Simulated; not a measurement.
# CmPd3 (AuCu3 type): how the settings move a single-point run, part 2 of 2

Aim: see which settings change the result for CmPd3 (AuCu3 type), by how much, and at what cost.

Reference level DFT PBE+U, scalar-relativistic, plane waves, PAW. The steps go on from the part before.

### 5 Variant: mp_grid.grid [4, 4, 4], lower_state_search left out

Contents of input.yaml:

```yaml
crystal:
  lattice:
    - [4.1469983617, 0.0, 0.0]
    - [0.0, 4.1469983617, 0.0]
    - [0.0, 0.0, 4.1469983617]
  atoms:
    - { symbol: Cm, position: [0.0, 0.0, 0.0], spin: 7.0 }
    - { symbol: Pd, position: [0.0, 0.5, 0.5] }
    - { symbol: Pd, position: [0.5, 0.5, 0.0] }
    - { symbol: Pd, position: [0.5, 0.0, 0.5] }
basis:
  ecutwfc: 420
  ecutrho_ratio: 4
kpoints:
  mp_grid: { grid: [4, 4, 4] }
hamiltonian:
  xc: pbe
  hubbard: { sites: [{ species: Cm, l: f, u_eff: 4.0 }] }
scf:
  occupations: { method: gaussian, width: 0.05 }
output:
  forces: true
  stress: true
  write_density: true
  write_potential: true
  elf: true
  volumetric_format: npy
magnetization:
  spin_polarized: true
```

Command:

```sh
dft run input.yaml --threads 4 --pin off --max-ram 6144MiB --backend cpu --events-out ev --progress --plain --runs-dir out
```

Output:

```text
Warning: RAYON_NUM_THREADS=4 ignored (pool sized by the plan → 4); use --threads N
Cm: projections on atomic orbitals take those of the free atom [Xe 4f14 5d10] 5f7 6s2 6p6 6d1 7s2, of charge +0.00 (hamiltonian.pseudopotentials.projection_atoms); the dataset's partial waves leave at most 1.5e-4 of an orbital's norm unspanned inside its sphere
Pd: projections on atomic orbitals take those of the free atom [Ar 3d10] 4s2 4p6 4d10, of charge +0.00 (hamiltonian.pseudopotentials.projection_atoms); the dataset's partial waves leave at most 1.0e-5 of an orbital's norm unspanned inside its sphere
Engine: dft, aarch64-unknown-linux-gnu
Pseudopotentials: kind: paw
Pseudopotential: Cm, paw, valence charge 18, recommended cutoff 420 eV (normal), Cm.paw
Pseudopotential: Pd, paw, valence charge 18, recommended cutoff 420 eV (normal), Pd.paw
Functional definition: PBE
  parameter kappa = 0.804
  parameter beta = 0.06672455060314922
  exchange = pbe_x(kappa = kappa, mu = beta*pi^2/3)
  correlation = pbe_c(beta = beta)
Crystal: 4 atoms, lattice volume = 71.318 Å³
Basis set: ecut = 420 eV, 1365 PW (Γ), exchange–correlation on 60×60×60 points (8 copies of the dense FFT grid, shifted against one another)
Bands: 48, of which v1, the nominal top of the filled ones, is band 36 counted from 1 (35 counted from 0)
Symmetry: 48 space group operations
Space group: Pm-3m (ITA 221), of the structure as read, at distance tolerance 4.1e-5 Å
Magnetic group: BNS 221.92 (UNI 1594), of the structure as read, at distance tolerance 4.1e-5 Å
k-points: 10 of 64
Non-local potential: Cm, projectors of the file, l = 0: 3, l = 1: 2, l = 2: 2, l = 3: 3
Non-local potential: Pd, projectors of the file, l = 0: 2, l = 1: 2, l = 2: 2, l = 3: 1
PAW form: soft (Blöchl's): semilocal exchange-correlation on the pseudo side does not see the compensation charge
PAW one-centre angular grid: Cm, 590 points (default); XC on 64 Gauss nodes
PAW one-centre angular grid: Pd, 590 points (default); XC on 64 Gauss nodes
Initial density: superposition of atomic densities (chi_scale 0.1, normalization cell, long waves kept (reshape's long-wave potential 0.00 eV rms))
Starting moments: Σ|m| = 7 μB on 1 of 4 sites
Initial wavefunctions: pseudopotential atomic-orbital guess
Functional: x = pbe(κ = 0.804, μ = 0.2195149727645171), c = pbe(β = 0.06672455060314922)
SCF iter   1: F=—  HF=-37132.027091 eV  |F-HF|=—  |Δ(HF+E_count)|=         —  Δρ=1.64e-1 (↑1.64e-1 ↓1.58e-1)  dr2=1.21e2  dr2_m=2.70e-2  M=7.039 μB ∫|m|=7.336 μB  β_m=0.30  ethr=3.10e-3  ⟨swp⟩=6.2  Hψ=3214  notcnv=0
Mixer restart at iter 1: flushing history
preconditioner: auto → Resta (q_TF=auto, 2.733 Å⁻¹)  ε∞=11.6  [insulator: Δε(μ)=0.068 eV  Ē_g=9.176 eV  σ=0.050 eV  W_gap=0.53  n_scr=26 (ndim 8)  ℏωp=29.8 eV  f_vac=0.000  D(μ)=4.21/eV (n_scr^D=32)  ε∞_Penn≈11.6]
spin=Collinear: Resta preconditioning applied to the charge; magnetization (m = ρ↑ − ρ↓) channel mixes plain (no charge-response kernel on spin).
SCF iter   2: F=—  HF=-37116.303853 eV  |F-HF|=—  |Δ(HF+E_count)|=    1.57e1  Δρ=3.37e-2 (↑3.37e-2 ↓3.36e-2)  dr2=5.53e0  dr2_m=8.89e-3  M=7.181 μB ∫|m|=7.197 μB  β_m=0.33  ethr=3.10e-3  ⟨swp⟩=3.3  Hψ=2198  notcnv=0  defer=62
preconditioner: auto → Kerker (q_TF=auto, 2.733 Å⁻¹)  [metal: Δε(μ)=0.066 eV  Ē_g=9.364 eV  σ=0.050 eV  W_gap=0.48  n_scr=26 (ndim 8)  ℏωp=29.8 eV  f_vac=0.000  D(μ)=4.35/eV (n_scr^D=32)]
spin=Collinear: Kerker preconditioning applied to the charge; magnetization (m = ρ↑ − ρ↓) channel mixes plain (no charge-response kernel on spin).
SCF iter   3: F=—  HF=-37115.579339 eV  |F-HF|=—  |Δ(HF+E_count)|=   7.25e-1  Δρ=1.55e-2 (↑1.55e-2 ↓1.55e-2)  dr2=4.20e-1  dr2_m=5.49e-3  M=7.094 μB ∫|m|=7.127 μB  β_m=0.63  ethr=3.10e-3  ⟨swp⟩=2.3  Hψ=1467  notcnv=0  defer=66
SCF iter   4: F=—  HF=-37115.609060 eV  |F-HF|=—  |Δ(HF+E_count)|=   2.97e-2  Δρ=4.36e-3 (↑3.75e-3 ↓4.36e-3)  dr2=4.07e-2  dr2_m=5.70e-4  M=7.094 μB ∫|m|=7.143 μB  β_m=0.59  ethr=5.84e-4  ⟨swp⟩=2.0  Hψ=1865  notcnv=0  defer=66
SCF iter   5: F=—  HF=-37115.616174 eV  |F-HF|=—  |Δ(HF+E_count)|=   7.11e-3  Δρ=2.22e-3 (↑1.83e-3 ↓2.22e-3)  dr2=6.99e-3  dr2_m=3.34e-4  M=7.094 μB ∫|m|=7.157 μB  β_m=0.79  ethr=5.65e-5  ⟨swp⟩=2.4  Hψ=1518  notcnv=0  defer=66
SCF iter   6: F=—  HF=-37115.621810 eV  |F-HF|=—  |Δ(HF+E_count)|=   5.64e-3  Δρ=8.90e-4 (↑5.32e-4 ↓8.90e-4)  dr2=1.53e-3  dr2_m=4.90e-5  M=7.094 μB ∫|m|=7.181 μB  β_m=0.82  ethr=9.70e-6  ⟨swp⟩=2.1  Hψ=1593  notcnv=0  defer=66
SCF iter   7: F=—  HF=-37115.621581 eV  |F-HF|=—  |Δ(HF+E_count)|=   2.30e-4  Δρ=2.23e-4 (↑1.90e-4 ↓2.23e-4)  dr2=1.20e-4  dr2_m=8.31e-6  M=7.094 μB ∫|m|=7.185 μB  β_m=0.91  ethr=2.12e-6  ⟨swp⟩=2.4  Hψ=1343  notcnv=0  defer=65
SCF iter   8: F=—  HF=-37115.621584 eV  |F-HF|=—  |Δ(HF+E_count)|=   3.07e-6  Δρ=1.07e-4 (↑1.07e-4 ↓9.90e-5)  dr2=2.10e-5  dr2_m=6.57e-7  M=7.094 μB ∫|m|=7.186 μB  β_m=0.95  ethr=1.66e-7  ⟨swp⟩=2.1  Hψ=1403  notcnv=0  defer=65
SCF iter   9: F=—  HF=-37115.621581 eV  |F-HF|=—  |Δ(HF+E_count)|=   3.08e-6  Δρ=3.98e-5 (↑3.63e-5 ↓3.98e-5)  dr2=3.71e-6  dr2_m=7.16e-8  M=7.094 μB ∫|m|=7.186 μB  β_m=0.98  ethr=2.92e-8  ⟨swp⟩=1.4  Hψ=1166  notcnv=0  defer=65
SCF iter  10: F=—  HF=-37115.621580 eV  |F-HF|=—  |Δ(HF+E_count)|=   9.13e-7  Δρ=5.90e-6 (↑5.50e-6 ↓5.90e-6)  dr2=8.33e-8  dr2_m=1.45e-9  M=7.094 μB ∫|m|=7.186 μB  β_m=0.99  ethr=5.16e-9  ⟨swp⟩=2.1  Hψ=1408  notcnv=0  defer=65
SCF iter  11: F=-37115.621580 eV  HF=-37115.621580 eV  |F-HF|=1.58e-9  |Δ(HF+E_count)|=   3.36e-9  Δρ=1.02e-6 (↑9.54e-7 ↓1.02e-6)  dr2=4.54e-9  dr2_m=4.56e-11  M=7.094 μB ∫|m|=7.186 μB  ethr=1.16e-10  ⟨swp⟩=10.6  Hψ=5634  notcnv=0
SCF 1 converged in 11 iterations: F = -37115.621580 eV  dr2 = 4.54e-9
SCF converged after 11 iterations
Magnetization: 7.0937 μB (39.5469 up, 32.4531 down)
Absolute magnetization: 7.1879 μB (∫|ρ↑−ρ↓|, with the PAW one-centre terms)
Spin contamination: 0.0196 ħ² per cell (⟨S²⟩ above its minimum at these occupations)
Per-site moments (μB) at R_I (Å): [(6.809936597402352, 1.2096028985401237), (-0.003643809411555206, 1.2096028985401237), (-0.0036438094115558346, 1.2096028985401237), (-0.003643809411555441, 1.2096028985401237)]
Free energy (F): -37115.621580 eV
Harris-Foulkes:  -37115.621580 eV  (|F-HF|=1.58e-9)
Internal energy: -37115.619048 eV  (E = F + TS)
E sigma→0 (E₀):  -37115.620314 eV
Entropy (-TS):   -0.002532 eV (-0.633 meV/atom)
Fermi energy:    18.971248 eV
--- Per-component energies (eV) ---
  E_band       = -377.990189
  E_kinetic    = 1907.637368
  E_local      = -7187.366216  (includes V_loc(G=0)·N_el)
  E_nonlocal   = 1430.938201
  E_hartree    = 2891.836895
  E_xc         = -685.326957
  E_vxc        = -831.373344  (∫ρ·V_xc dr)
  E_hubbard    = 0.253612  (on-site DFT+U / exact-exchange correction)
  E_vhub       = -13.707522  (the Hubbard potential's part of the band-sum identity)
  E_paw        = -25157.405330  (= ΣΔE_a)
  E_vpaw       = -1467.792337  (= ΣTr[D̂ρ^β])
  E_aug_tail   = 0.000648  (compensation charges beyond the density's cutoff)
  E_ewald      = -10316.187270
  E_smearing   = -0.002532  (= −TS)
  E_closure    = 0.000000  (closes the sum)
  Σ components = -37115.621580   (vs F -37115.621580, Δ=0.00e0)
--- Forces (eV/Å), atoms counted from 1 ---
  atom   1  Cm    -0.00000000    -0.00000000    -0.00000000
  atom   2  Pd     0.00000000    -0.00000000     0.00000000
  atom   3  Pd     0.00000000     0.00000000    -0.00000000
  atom   4  Pd     0.00000000    -0.00000000     0.00000000
  max |Σ_I F_I| component: 1.06e-28 eV/Å
--- Stress (GPa, compression-positive) ---
        3.728974       0.000000       0.000000
        0.000000       3.728974      -0.000000
        0.000000       0.000000       3.728974
  P = ⅓ Tr σ = 3.7290 GPa (37.290 kbar)
--- Band table (eV; the first three rows and the last of 20) ---
  k-point 0 ↑: bands = ["-65.1405", "-65.1177", "-65.1177", "-32.4846", "-30.9632", "-30.9632", "-30.9632", "-30.9164", "-30.9164", "-30.9164", "-30.7462", "-30.7462", "-30.7462", "-2.4352", "-2.4352", "-2.4352", "12.1631", "13.8877", "13.8877", "14.2703", "14.2703", "14.2703", "14.3232", "14.3232", "14.3232", "14.3389", "14.3848", "14.4557", "14.4557", "14.4557", "16.4131", "16.4131", "16.4131", "17.6512", "17.6512", "18.1241", "18.5676", "18.5676", "18.5676", "22.2155", "22.2155", "22.7383", "22.7383", "22.7383", "25.2179", "25.2179", "25.2179", "29.4171"]
  k-point 1 ↑: bands = ["-65.1376", "-65.1206", "-65.1183", "-32.4899", "-30.9540", "-30.9540", "-30.9444", "-30.9195", "-30.9195", "-30.9166", "-30.7586", "-30.7518", "-30.7518", "-2.5451", "-2.4454", "-2.4454", "12.9612", "13.8908", "14.0096", "14.0874", "14.1960", "14.1960", "14.2744", "14.2744", "14.5240", "14.5527", "14.9233", "14.9238", "14.9819", "14.9819", "16.1760", "16.7385", "16.7385", "17.3718", "17.7211", "17.7211", "17.7547", "17.8103", "18.5686", "19.5959", "21.8004", "21.8004", "21.8348", "23.3762", "25.0270", "26.1268", "26.1268", "27.5378"]
  k-point 2 ↑: bands = ["-65.1330", "-65.1253", "-65.1188", "-32.4951", "-30.9404", "-30.9404", "-30.9268", "-30.9268", "-30.9228", "-30.9167", "-30.7739", "-30.7576", "-30.7576", "-2.6514", "-2.4557", "-2.4557", "13.8652", "13.9911", "14.0237", "14.1571", "14.1571", "14.2636", "14.2636", "14.2641", "14.7580", "15.0387", "15.5618", "15.5663", "15.6087", "16.1052", "16.1052", "16.2047", "16.2047", "17.2335", "17.2822", "17.2822", "17.3114", "17.3904", "17.8900", "18.5696", "20.7613", "20.7613", "21.4090", "23.0967", "24.8539", "26.7113", "28.0392", "28.0392"]
  k-point 9 ↓: bands = ["-65.1369", "-65.1369", "-65.1369", "-31.0023", "-31.0023", "-31.0023", "-30.8999", "-30.8797", "-30.8797", "-30.8797", "-30.7245", "-30.7245", "-28.6651", "0.1299", "0.1299", "0.1299", "14.2595", "14.2595", "14.2595", "14.4527", "15.9601", "15.9601", "15.9601", "16.6073", "16.6073", "16.6073", "16.7441", "16.7441", "18.2475", "18.2475", "18.2475", "19.3013", "21.3344", "21.3344", "21.3344", "21.4910", "21.4910", "21.4910", "22.1738", "22.1738", "22.1738", "22.4943", "22.4943", "22.4943", "22.5292", "26.3356", "26.3356", "28.0623"]
Occupation matrices written to <dir>
```

Caution: an open 5f shell can settle in several states, and this one may not be the lowest; without spin-orbit coupling the 5f moments are spin alone, and levels and order of states can change in kind.

Run time: 3.1 s. Hardware: 4 threads of Arm Neoverse V1, shared host; peak memory 0.49 GiB.

Changing the k-point mesh and search for lower states moves the energy by -4.0 meV/atom, and the pressure goes from 3.4 to 3.7 GPa and the absolute moment goes from 7.11 to 7.19 μB.

### 6 Comparison

What follows sums up all 2 parts.

```tsv
run	ending	energy change	pressure (GPa)	gap (eV)	abs. moment (μB)	force (eV/Å)	cycles	time
reference	converged	0	3.4	0.00	7.11	0.00	-	4.5 s
1: ecutwfc 44.1 Ry, mixing.algorithm anderson, mixing.beta 0.2, lower_state_search left out	converged	-3.1 meV/atom	3.4	0.00	7.11	0.00	19	15 s
2: accuracy high, lower_state_search left out	converged	0.0 meV/atom	3.4	0.00	7.11	0.00	13	8.3 s
3: mp_grid.grid [4, 4, 4], lower_state_search left out	converged	-4.0 meV/atom	3.7	0.00	7.19	0.00	11	3.1 s
```

Times don't compare one to one where runs were asked for different outputs or read a saved state (see the inputs); cycles may leave out searches for a lower state.

Residual by cycle in the longest SCF loop of each run; runs are numbered as in the table. The quantity is the density residual dr2, in eV.

```tsv
cycle	reference	run 1	run 2	run 3
1	0.00419	121	121	121
3	1.9e-4	0.95	0.732	0.42
4	1.7e-5	0.876	0.0365	0.0407
6	2.2e-7	0.0146	0.00179	0.00153
8	-	0.0045	2.5e-5	2.1e-5
9	-	0.00132	2.2e-6	3.7e-6
11	-	1.3e-4	7.1e-9	4.5e-9
12	-	2.0e-5	3.0e-10	-
14	-	1.6e-6	-	-
16	-	1.5e-7	-	-
17	-	1.0e-7	-	-
19	-	5.0e-9	-	-
```

**Reading.** Of the converged runs whose energies compare with the reference's, «mp_grid.grid [4, 4, 4], lower_state_search left out» moves the energy most (-4.0 meV/atom) and «accuracy high, lower_state_search left out» least (0.0 meV/atom). Of the variants the dearest is «ecutwfc 44.1 Ry, mixing.algorithm anderson, mixing.beta 0.2, lower_state_search left out» (15 s), the cheapest «mp_grid.grid [4, 4, 4], lower_state_search left out» (3.1 s), on a shared host.
